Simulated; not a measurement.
# Si3P2: what a guessed cell relaxes into, part 2 of 2

The task: take a trial cell of Si3P2 to zero force and stress.

DFT PBE, scalar-relativistic, plane waves, PAW. The steps go on from the part before.

## (4) Relaxation on the finer mesh

The end of the coarse run is made exact in the group found at a tolerance of 0.06 Å and reduced to its primitive cell.

The input, input.yaml:

```yaml
crystal:
  lattice:
    - [4.8585087826, 0.0, 0.0]
    - [0.0, 4.8585087826, 0.0]
    - [0.0, 0.0, 4.3874906745]
  atoms:
    - { symbol: Si, position: [0.0, 0.5, 0.0] }
    - { symbol: Si, position: [0.5, 0.0, 0.0] }
    - { symbol: Si, position: [0.0, 0.0, 0.0] }
    - { symbol: P, position: [0.5, 0.5, 0.5] }
    - { symbol: P, position: [0.5, 0.5, 0.0] }
basis:
  ecutwfc: 420
kpoints:
  mp_grid: { grid: [8, 8, 8] }
hamiltonian:
  xc: pbe
scf:
  occupations: { method: gaussian, width: 0.1 }
output:
  forces: true
  stress: true
  eigenvalues: true
relax:
  adjacent_minimum: "off"
  f_tol: 0.01
  max_steps: 80
  cell: { stress_tol: 0.05 }
```

Started as:

```
$ dft run input.yaml --threads 1 --pin off --max-ram 2560MiB --backend cpu --events-out ev --progress --plain --runs-dir out
```

Log:

```text
Warning: RAYON_NUM_THREADS=1 ignored (pool sized by the plan → 1); use --threads N
Engine: dft, x86_64-unknown-linux-gnu
Pseudopotentials: kind: paw
Pseudopotential: Si, paw, valence charge 4, recommended cutoff 420 eV (normal), Si.paw
Pseudopotential: P, paw, valence charge 5, recommended cutoff 420 eV (normal), P.paw
Functional definition: PBE
  parameter kappa = 0.804
  parameter beta = 0.06672455060314922
  exchange = pbe_x(kappa = kappa, mu = beta*pi^2/3)
  correlation = pbe_c(beta = beta)
Crystal: 5 atoms, lattice volume = 103.567 Å³
Basis set: ecut = 420 eV, 2035 PW (Γ), exchange–correlation on 72×72×60 points (8 copies of the dense FFT grid, shifted against one another)
Bands: 16, of which v1, the nominal top of the filled ones, is band 11 counted from 1 (10 counted from 0)
Symmetry: 16 space group operations
Space group: P4/mmm (ITA 123), of the structure as read, at distance tolerance 4.7e-5 Å
k-points: 75 of 512
Non-local potential: Si, projectors of the file, l = 0: 2, l = 1: 2, l = 2: 2
Non-local potential: P, projectors of the file, l = 0: 2, l = 1: 2, l = 2: 2
PAW form: soft (Blöchl's): semilocal exchange-correlation on the pseudo side does not see the compensation charge
PAW one-centre angular grid: Si, 110 points (default); XC on 64 Gauss nodes
PAW one-centre angular grid: P, 110 points (default); XC on 64 Gauss nodes
Initial density: superposition of atomic densities (neutral atoms: chi_scale 0, normalization atom), corrected by the library's trained network
Initial wavefunctions: pseudopotential atomic-orbital guess
Functional: x = pbe(κ = 0.804, μ = 0.2195149727645171), c = pbe(β = 0.06672455060314922)
SCF iter   1: F=—  HF=-3414.946616 eV  |F-HF|=—  |Δ(HF+E_count)|=         —  Δρ=5.50e-3  dr2=3.95e-2  ethr=1.77e-3  ⟨swp⟩=8.3  Hψ=9081  notcnv=0
preconditioner: auto → Kerker (q_TF=auto, 2.107 Å⁻¹)  [metal: Δε(μ)=0.013 eV  Ē_g=7.502 eV  σ=0.100 eV  W_gap=0.07  n_scr=18 (ndim 8)  ℏωp=17.1 eV  f_vac=0.000  D(μ)=2.68/eV (n_scr^D=18)]
SCF iter   2: F=—  HF=-3414.940936 eV  |F-HF|=—  |Δ(HF+E_count)|=   5.68e-3  Δρ=3.14e-3  dr2=1.24e-2  ethr=1.79e-4  ⟨swp⟩=1.6  Hψ=1910  notcnv=0
SCF iter   3: F=—  HF=-3414.939947 eV  |F-HF|=—  |Δ(HF+E_count)|=   9.89e-4  Δρ=5.62e-4  dr2=7.06e-4  ethr=5.64e-5  ⟨swp⟩=2.7  Hψ=2053  notcnv=0
SCF iter   4: F=—  HF=-3414.940195 eV  |F-HF|=—  |Δ(HF+E_count)|=   2.48e-4  Δρ=2.59e-4  dr2=1.53e-4  ethr=3.21e-6  ⟨swp⟩=2.4  Hψ=1744  notcnv=0
SCF iter   5: F=—  HF=-3414.940279 eV  |F-HF|=—  |Δ(HF+E_count)|=   8.35e-5  Δρ=8.48e-5  dr2=1.41e-5  ethr=6.95e-7  ⟨swp⟩=2.3  Hψ=1731  notcnv=0
SCF iter   6: F=—  HF=-3414.940314 eV  |F-HF|=—  |Δ(HF+E_count)|=   3.56e-5  Δρ=3.23e-5  dr2=2.15e-6  ethr=6.43e-8  ⟨swp⟩=2.2  Hψ=1866  notcnv=0
SCF iter   7: F=-3414.940315 eV  HF=-3414.940315 eV  |F-HF|=3.20e-8  |Δ(HF+E_count)|=   7.64e-7  Δρ=7.54e-6  dr2=8.63e-8  ethr=4.55e-10  ⟨swp⟩=8.0  Hψ=7981  notcnv=0
SCF 1 converged in 7 iterations: F = -3414.940315 eV  dr2 = 8.63e-8
relax step   1: F+E_penalty+E_count = -3414.94031510 eV  Δ(F+E_penalty+E_count) = +0.000e0 eV  max|allowed force component| = 5.147e-30 eV/Å  Δτ_max = 0.0000 Å  P = -0.276 GPa  Ω = 103.567 Å³  (7 SCF iters, dr2 threshold 1.00e-7 eV, accepted)
Crystal: 5 atoms, lattice volume = 103.393 Å³
Basis set: ecut = 420 eV, 2011 PW (Γ), exchange–correlation on 72×72×60 points (8 copies of the dense FFT grid, shifted against one another)
Initial density: handed on by an earlier stage of this run
Initial wavefunctions: those handed on with the density
iter 1 solved again at ethr=1.55e-5 eV; its pass at ethr=3.10e-3 eV (dr2=3.40e-3 eV) is discarded
SCF iter   1: F=—  HF=-3414.969601 eV  |F-HF|=—  |Δ(HF+E_count)|=         —  Δρ=1.51e-3  dr2=3.32e-3  ethr=1.55e-5  ⟨swp⟩=2.0  Hψ=9089  notcnv=0
preconditioner: auto → Kerker (q_TF=auto, 2.108 Å⁻¹)  [metal: Δε(μ)=0.009 eV  Ē_g=7.521 eV  σ=0.100 eV  W_gap=0.05  n_scr=18 (ndim 8)  ℏωp=17.1 eV  f_vac=0.000  D(μ)=2.86/eV (n_scr^D=18)]
SCF iter   2: F=—  HF=-3414.968807 eV  |F-HF|=—  |Δ(HF+E_count)|=   7.94e-4  Δρ=8.52e-4  dr2=7.61e-4  ethr=1.51e-5  ⟨swp⟩=1.3  Hψ=1294  notcnv=0
SCF iter   3: F=—  HF=-3414.968558 eV  |F-HF|=—  |Δ(HF+E_count)|=   2.49e-4  Δρ=1.12e-4  dr2=1.96e-5  ethr=3.46e-6  ⟨swp⟩=2.4  Hψ=1913  notcnv=0
SCF iter   4: F=—  HF=-3414.968593 eV  |F-HF|=—  |Δ(HF+E_count)|=   3.48e-5  Δρ=3.47e-5  dr2=1.77e-6  ethr=8.92e-8  ⟨swp⟩=2.5  Hψ=2029  notcnv=0
SCF iter   5: F=-3414.968593 eV  HF=-3414.968593 eV  |F-HF|=8.76e-8  |Δ(HF+E_count)|=   6.21e-7  Δρ=1.13e-5  dr2=2.41e-7  ethr=2.27e-9  ⟨swp⟩=7.7  Hψ=6492  notcnv=0
SCF 2 converged in 5 iterations: F = -3414.968593 eV  dr2 = 2.41e-7
relax step   2: F+E_penalty+E_count = -3414.96859324 eV  Δ(F+E_penalty+E_count) = -2.828e-2 eV  max|allowed force component| = 1.775e-31 eV/Å  Δτ_max = 0.0000 Å  P = -0.096 GPa  Ω = 103.393 Å³  energy of the carried Pulay correction = +1.250e-5 eV  (5 SCF iters, dr2 threshold 5.00e-7 eV, accepted)
Crystal: 5 atoms, lattice volume = 103.323 Å³
Basis set: ecut = 420 eV, 2003 PW (Γ), exchange–correlation on 72×72×60 points (8 copies of the dense FFT grid, shifted against one another)
iter 1 solved again at ethr=1.31e-5 eV; its pass at ethr=3.10e-3 eV (dr2=2.88e-3 eV) is discarded
SCF iter   1: F=—  HF=-3414.979333 eV  |F-HF|=—  |Δ(HF+E_count)|=         —  Δρ=1.56e-3  dr2=2.82e-3  ethr=1.31e-5  ⟨swp⟩=2.1  Hψ=9098  notcnv=0
preconditioner: auto → Kerker (q_TF=auto, 2.108 Å⁻¹)  [metal: Δε(μ)=0.018 eV  Ē_g=7.537 eV  σ=0.100 eV  W_gap=0.10  n_scr=18 (ndim 8)  ℏωp=17.1 eV  f_vac=0.000  D(μ)=3.10/eV (n_scr^D=26)]
SCF iter   2: F=—  HF=-3414.978616 eV  |F-HF|=—  |Δ(HF+E_count)|=   7.16e-4  Δρ=9.05e-4  dr2=8.35e-4  ethr=1.28e-5  ⟨swp⟩=1.2  Hψ=1247  notcnv=0
SCF iter   3: F=—  HF=-3414.978336 eV  |F-HF|=—  |Δ(HF+E_count)|=   2.80e-4  Δρ=1.18e-4  dr2=2.29e-5  ethr=3.80e-6  ⟨swp⟩=2.3  Hψ=1905  notcnv=0
SCF iter   4: F=—  HF=-3414.978374 eV  |F-HF|=—  |Δ(HF+E_count)|=   3.81e-5  Δρ=4.86e-5  dr2=3.56e-6  ethr=1.04e-7  ⟨swp⟩=2.3  Hψ=1851  notcnv=0
SCF iter   5: F=-3414.978376 eV  HF=-3414.978376 eV  |F-HF|=1.45e-7  |Δ(HF+E_count)|=   1.50e-6  Δρ=1.56e-5  dr2=4.53e-7  ethr=2.27e-9  ⟨swp⟩=5.6  Hψ=6635  notcnv=0
SCF 3 converged in 5 iterations: F = -3414.978376 eV  dr2 = 4.53e-7
relax step   3: F+E_penalty+E_count = -3414.97837602 eV  Δ(F+E_penalty+E_count) = -9.783e-3 eV  max|allowed force component| = 1.972e-31 eV/Å  Δτ_max = 0.0000 Å  P = +0.162 GPa  Ω = 103.323 Å³  energy of the carried Pulay correction = +1.166e-5 eV  (5 SCF iters, dr2 threshold 5.00e-7 eV, accepted)
Crystal: 5 atoms, lattice volume = 103.639 Å³
iter 1 solved again at ethr=5.31e-7 eV; its pass at ethr=3.10e-3 eV (dr2=1.17e-4 eV) is discarded
SCF iter   1: F=—  HF=-3414.978464 eV  |F-HF|=—  |Δ(HF+E_count)|=         —  Δρ=2.24e-4  dr2=1.19e-4  ethr=5.31e-7  ⟨swp⟩=2.4  Hψ=8394  notcnv=0
preconditioner: auto → Kerker (q_TF=auto, 2.107 Å⁻¹)  [metal: Δε(μ)=0.011 eV  Ē_g=7.524 eV  σ=0.100 eV  W_gap=0.06  n_scr=18 (ndim 8)  ℏωp=17.1 eV  f_vac=0.000  D(μ)=3.13/eV (n_scr^D=26)]
SCF iter   2: F=—  HF=-3414.978441 eV  |F-HF|=—  |Δ(HF+E_count)|=   2.23e-5  Δρ=1.08e-4  dr2=2.52e-5  ethr=5.31e-7  ⟨swp⟩=1.0  Hψ=1200  notcnv=0
SCF iter   3: F=—  HF=-3414.978474 eV  |F-HF|=—  |Δ(HF+E_count)|=   3.23e-5  Δρ=3.28e-5  dr2=3.34e-6  ethr=1.14e-7  ⟨swp⟩=2.2  Hψ=1965  notcnv=0
SCF iter   4: F=—  HF=-3414.978473 eV  |F-HF|=—  |Δ(HF+E_count)|=   6.32e-7  Δρ=1.23e-5  dr2=3.13e-7  ethr=1.52e-8  ⟨swp⟩=2.2  Hψ=1960  notcnv=0
SCF iter   5: F=-3414.978473 eV  HF=-3414.978473 eV  |F-HF|=1.33e-8  |Δ(HF+E_count)|=   6.21e-8  Δρ=3.73e-6  dr2=2.39e-8  ethr=5.08e-10  ⟨swp⟩=6.5  Hψ=5878  notcnv=0
SCF 4 converged in 5 iterations: F = -3414.978473 eV  dr2 = 2.39e-8
relax step   4: F+E_penalty+E_count = -3414.97847303 eV  Δ(F+E_penalty+E_count) = -9.702e-5 eV  max|allowed force component| = 1.775e-31 eV/Å  Δτ_max = 0.0000 Å  P = -0.039 GPa  Ω = 103.639 Å³  energy of the carried Pulay correction = -2.828e-5 eV  (5 SCF iters, dr2 threshold 1.12e-7 eV, accepted)
Basis set: ecut = 420 eV, 2003 PW (Γ), exchange–correlation on 72×72×64 points (8 copies of the dense FFT grid, shifted against one another)
Initial wavefunctions: pseudopotential atomic-orbital guess (no wavefunctions were taken with the density)
iter 1 solved again at ethr=1.55e-7 eV; its pass at ethr=3.10e-3 eV (dr2=3.42e-5 eV) is discarded
SCF iter   1: F=—  HF=-3414.978557 eV  |F-HF|=—  |Δ(HF+E_count)|=         —  Δρ=1.96e-5  dr2=5.47e-8  ethr=1.55e-7  ⟨swp⟩=4.4  Hψ=13126  notcnv=0
preconditioner: auto → Kerker (q_TF=auto, 2.107 Å⁻¹)  [metal: Δε(μ)=0.020 eV  Ē_g=7.526 eV  σ=0.100 eV  W_gap=0.11  n_scr=18 (ndim 8)  ℏωp=17.1 eV  f_vac=0.000  D(μ)=3.13/eV (n_scr^D=26)]
SCF iter   2: F=—  HF=-3414.978589 eV  |F-HF|=—  |Δ(HF+E_count)|=   3.24e-5  Δρ=1.06e-5  dr2=2.68e-8  ethr=2.49e-10  ⟨swp⟩=2.9  Hψ=2384  notcnv=0
SCF iter   3: F=—  HF=-3414.978589 eV  |F-HF|=—  |Δ(HF+E_count)|=   2.17e-7  Δρ=2.85e-6  dr2=6.28e-9  ethr=1.22e-10  ⟨swp⟩=2.4  Hψ=1977  notcnv=0
SCF iter   4: F=—  HF=-3414.978589 eV  |F-HF|=—  |Δ(HF+E_count)|=   1.36e-8  Δρ=8.12e-7  dr2=1.17e-9  ethr=2.85e-11  ⟨swp⟩=2.9  Hψ=2125  notcnv=0
SCF iter   5: F=—  HF=-3414.978589 eV  |F-HF|=—  |Δ(HF+E_count)|=  9.18e-10  Δρ=1.79e-7  dr2=7.31e-11  ethr=5.32e-12  ⟨swp⟩=2.8  Hψ=2023  notcnv=0
SCF iter   6: F=-3414.978589 eV  HF=-3414.978589 eV  |F-HF|=1.00e-11  |Δ(HF+E_count)|=  1.73e-11  Δρ=8.42e-8  dr2=1.58e-11  ethr=1.00e-12  ⟨swp⟩=7.3  Hψ=6189  notcnv=0
SCF 5 converged in 6 iterations: F = -3414.978589 eV  dr2 = 1.58e-11
relax step   5: F+E_penalty+E_count = -3414.97858937 eV  Δ(F+E_penalty+E_count) = -1.163e-4 eV  max|allowed force component| = 7.889e-31 eV/Å  Δτ_max = 0.0000 Å  P = -0.038 GPa  Ω = 103.639 Å³  stress off target by 4.78e-2 GPa  SCF on the basis re-selected at this cell (its energy is not comparable with the rows above)  (6 SCF iters)
basis re-selected at this cell: Δ(F+E_penalty+E_count) = -1.163e-4 eV, ΔP = +0.002 GPa vs the last step (what re-selecting the basis moved, of the pressure what is left beyond the Pulay correction that the steps carried, after the strain that the cell walked since its last selection, with what the two solves' SCF thresholds leave and, on support functions, any second-order correction that the steps lacked; it is no measure of the basis error at this ecutwfc). The dense FFT grid was sized anew with the basis: this SCF ran on 36×36×32 points, the steps before it on 36×36×30, so part of this shift can come from that change (see relax.cell in the input reference). This SCF's stress stands 4.78e-2 GPa from its target on what of the cell is left free (relax.cell.stress_tol is 5.00e-2 GPa) and its largest allowed force component is 7.89e-31 eV/Å (relax.f_tol is 1.00e-2 eV/Å): within both
SCF converged after 6 iterations
Free energy (F): -3414.978589 eV
Harris-Foulkes:  -3414.978589 eV  (|F-HF|=1.00e-11)
Internal energy: -3414.962945 eV  (E = F + TS)
E sigma→0 (E₀):  -3414.970767 eV
Entropy (-TS):   -0.015644 eV (-3.129 meV/atom)
Fermi energy:    6.048354 eV
--- Per-component energies (eV) ---
  E_band       = 9.088607
  E_kinetic    = 258.965277
  E_local      = -306.336183  (includes V_loc(G=0)·N_el)
  E_nonlocal   = 144.186082
  E_hartree    = 96.470705
  E_xc         = -286.872701
  E_vxc        = -259.552985  (∫ρ·V_xc dr)
  E_paw        = -2675.499211  (= ΣΔE_a)
  E_vpaw       = -21.115035  (= ΣTr[D̂ρ^β])
  E_aug_tail   = 0.000027  (compensation charges beyond the density's cutoff)
  E_ewald      = -645.876941
  E_smearing   = -0.015644  (= −TS)
  E_closure    = -0.000000  (closes the sum)
  Σ components = -3414.978589   (vs F -3414.978589, Δ=0.00e0)
--- Forces (eV/Å), atoms counted from 1 ---
  atom   1  Si     0.00000000     0.00000000     0.00000000
  atom   2  Si     0.00000000    -0.00000000     0.00000000
  atom   3  Si    -0.00000000    -0.00000000     0.00000000
  atom   4  P      0.00000000     0.00000000     0.00000000
  atom   5  P      0.00000000     0.00000000     0.00000000
  max |Σ_I F_I| component: 9.86e-31 eV/Å
--- Stress (GPa, compression-positive) ---
       -0.047756       0.000000       0.000000
        0.000000      -0.047756       0.000000
        0.000000       0.000000      -0.017311
  P = ⅓ Tr σ = -0.0376 GPa (-0.376 kbar)
--- Band table (eV; the first three rows and the last of 75) ---
  k-point 0: bands = ["-8.3032", "-3.3172", "-0.6811", "-0.5422", "-0.5422", "-0.4207", "-0.3152", "3.8115", "3.8115", "5.3072", "5.6240", "6.6542", "6.6542", "7.8138", "8.4315", "9.6154"]
  k-point 1: bands = ["-8.2205", "-3.4822", "-1.7472", "-0.4951", "-0.4951", "-0.2863", "1.0289", "3.8321", "3.8321", "5.0014", "5.6893", "6.1377", "6.1377", "7.5038", "8.4719", "10.2977"]
  k-point 2: bands = ["-7.9894", "-4.0882", "-2.2699", "-0.3729", "-0.3729", "-0.2139", "2.7649", "3.8889", "3.8889", "4.4523", "5.2721", "5.2721", "5.8496", "6.9058", "8.5749", "10.7123"]
  k-point 74: bands = ["-6.4658", "-4.9362", "-3.1145", "-3.1145", "-2.5821", "2.5497", "2.5497", "4.8292", "5.9450", "5.9450", "5.9507", "7.3034", "7.6015", "7.6329", "8.9491", "8.9491"]
--- Relaxed structure (4 steps of the walk, 4 accepted, 1 SCFs on fresh bases) ---
  F+E_penalty+E_count = -3414.97858937 eV   max|allowed force component| = 7.889e-31 eV/Å   (the final SCF, on the basis selected at the relaxed cell)
  cell:  # Å, volume = 103.6391 Å³
    - [4.804123626806095, 5.977560801163161e-34, 0.0]
    - [-1.992520267054387e-34, 4.804123626806095, 0.0]
    - [0.0, 0.0, 4.49050509930256]
  atoms:
    - { symbol: Si, position: [-2.5646223308972226e-36, 0.5, 0.0] }
    - { symbol: Si, position: [0.5, -2.0129865842514213e-37, 0.0] }
    - { symbol: Si, position: [1.90653056296888e-36, 3.4065926810408417e-37, 0.0] }
    - { symbol: P, position: [0.5, 0.5, 0.49999999999999994] }
    - { symbol: P, position: [0.5, 0.5, 0.0] }
```

Run time: 15 s. Hardware: 1 thread of AMD EPYC 9R45 (Zen 5), shared host; peak memory 0.49 GiB.

Step by step:

```csv
step,energy from step 1 (eV/cell),largest force component (eV/Å),pressure (GPa),volume (Å³)
1,0.0000,0.0000,-0.28,103.57
2,-0.0283,0.0000,-0.10,103.39
3,-0.0381,0.0000,0.16,103.32
4,-0.0382,0.0000,-0.04,103.64
5,-0.0383,0.0000,-0.04,103.64
```

Step 1 is the start. Step 5 repeats the geometry before it on a plane-wave basis chosen anew for that cell, so its energy need not be comparable with the rows above.

|  | before | after | change |
| --- | --- | --- | --- |
| a (Å) | 4.859 | 4.804 | -1.1 % |
| b (Å) | 4.859 | 4.804 | -1.1 % |
| c (Å) | 4.387 | 4.491 | +2.3 % |
| volume (Å³/atom) | 20.71 | 20.73 | +0.1 % |
| shortest distance (Å) | 2.194 | 2.245 | +2.3 % |
| space group (0.01 Å) | P4/mmm | P4/mmm | same |

The run keeps the 16 symmetry operations of the start, so it could not have lowered the symmetry.

## (5) Changing settings: ecutwfc 14.7 Ry, basis.precision f64, xc pbesol, eigensolver.kind davidson

The input, input.yaml:

```yaml
crystal:
  lattice:
    - [4.8041236268, 0.0, 0.0]
    - [0.0, 4.8041236268, 0.0]
    - [0.0, 0.0, 4.4905050993]
  atoms:
    - { symbol: Si, position: [0.0, 0.5, 0.0] }
    - { symbol: Si, position: [0.5, 0.0, 0.0] }
    - { symbol: Si, position: [0.0, 0.0, 0.0] }
    - { symbol: P, position: [0.5, 0.5, 0.5] }
    - { symbol: P, position: [0.5, 0.5, 0.0] }
basis:
  ecutwfc: "14.7 Ry"
  precision: f64
kpoints:
  mp_grid: { grid: [8, 8, 8] }
hamiltonian:
  xc: pbesol
scf:
  occupations: { method: gaussian, width: 0.1 }
  eigensolver: { kind: davidson }
output:
  forces: true
  eigenvalues: true
  stress: true
```

Started as:

```
$ dft run input.yaml --threads 1 --pin off --max-ram 2560MiB --backend cpu --events-out ev --progress --plain --runs-dir out
```

Log, cut to the lines that bear on the results:

```text
Warning: basis.ecutwfc = 200.00368890801178 eV is below the records' recommended 420 eV, and the density's cutoff is lower with it unless basis.ecutrho_ratio is high enough to keep the records' density cutoff: compare with a run at a higher cutoff
Warning: RAYON_NUM_THREADS=1 ignored (pool sized by the plan → 1); use --threads N
[...]
[... 3 set-up lines as earlier in the session ...]
Functional definition: PBEsol
[...]
Crystal: 5 atoms, lattice volume = 103.639 Å³
Basis set: ecut = 200.00368890801178 eV, 699 PW (Γ), exchange–correlation on 48×48×48 points (8 copies of the dense FFT grid, shifted against one another)
Bands: 16, of which v1, the nominal top of the filled ones, is band 11 counted from 1 (10 counted from 0)
[... 2 set-up lines as earlier in the session ...]
k-points: 75 of 512
[...]
SCF converged after 8 iterations
Free energy (F): -3339.303609 eV
[...]
E sigma→0 (E₀):  -3339.296119 eV
Entropy (-TS):   -0.014980 eV (-2.996 meV/atom)
Fermi energy:    5.998274 eV
[...]
--- Forces (eV/Å), atoms counted from 1 ---
  atom   1  Si     0.00000000     0.00000000     0.00000000
  atom   2  Si     0.00000000    -0.00000000    -0.00000000
  atom   3  Si     0.00000000     0.00000000     0.00000000
  atom   4  P     -0.00000000    -0.00000000    -0.00000000
  atom   5  P      0.00000000    -0.00000000    -0.00000000
[...]
--- Stress (GPa, compression-positive) ---
       -1.383268       0.000000      -0.000000
        0.000000      -1.383268      -0.000000
       -0.000000      -0.000000      -1.812548
  P = ⅓ Tr σ = -1.5264 GPa (-15.264 kbar)
--- Band table (eV; the first three rows and the last of 75) ---
  k-point 0: bands = ["-8.2472", "-3.2829", "-0.7779", "-0.6213", "-0.6213", "-0.3721", "-0.2509", "3.7811", "3.7811", "5.2745", "5.6030", "6.5902", "6.5902", "7.8034", "8.3591", "9.5704"]
[...]
```

Run time: 1.5 s. Hardware: 1 thread of AMD EPYC 9R45 (Zen 5), shared host; peak memory 0.36 GiB.

```csv
run,ending,energy change,pressure (GPa),gap (eV),force (eV/Å),cycles,time
step 4,converged,-,0.0,0.00,0.00,-,15 s
variant,converged,not comparable,-1.5,0.00,0.00,8,1.5 s
```

After a change of functional the difference of the totals has no physical meaning; the pressure goes from 0.0 to -1.5 GPa. The cutoff changed too. The cutoff is under what these potentials recommend, as the log warns, so basis error is mixed in.

## (6) What came out

What follows sums up all 2 parts. Changes of volume or cell count from the first structure of part 1.

```
                              quantity                                                                      value
symmetry at the end (tolerance 0.05 Å)                                               space group P4/mmm (No. 123)
                     conventional cell  a = 4.804 Å, b = 4.804 Å, c = 4.491 Å, α = 90.00°, β = 90.00°, γ = 90.00°
                                volume                                                              20.73 Å³/atom
     energy over the elements, black P                                                              +0.76 eV/atom
                       gap on the mesh                                                               none (metal)
```

In words: The symmetry goes from space group Pmmm (No. 47) to space group P4/mmm (No. 123), and the volume per atom shrinks by 9.3 % from the first guess. With a positive formation energy it can't be a ground state. No finished test with a distortion of lower symmetry is shown, so the end may be a saddle point.
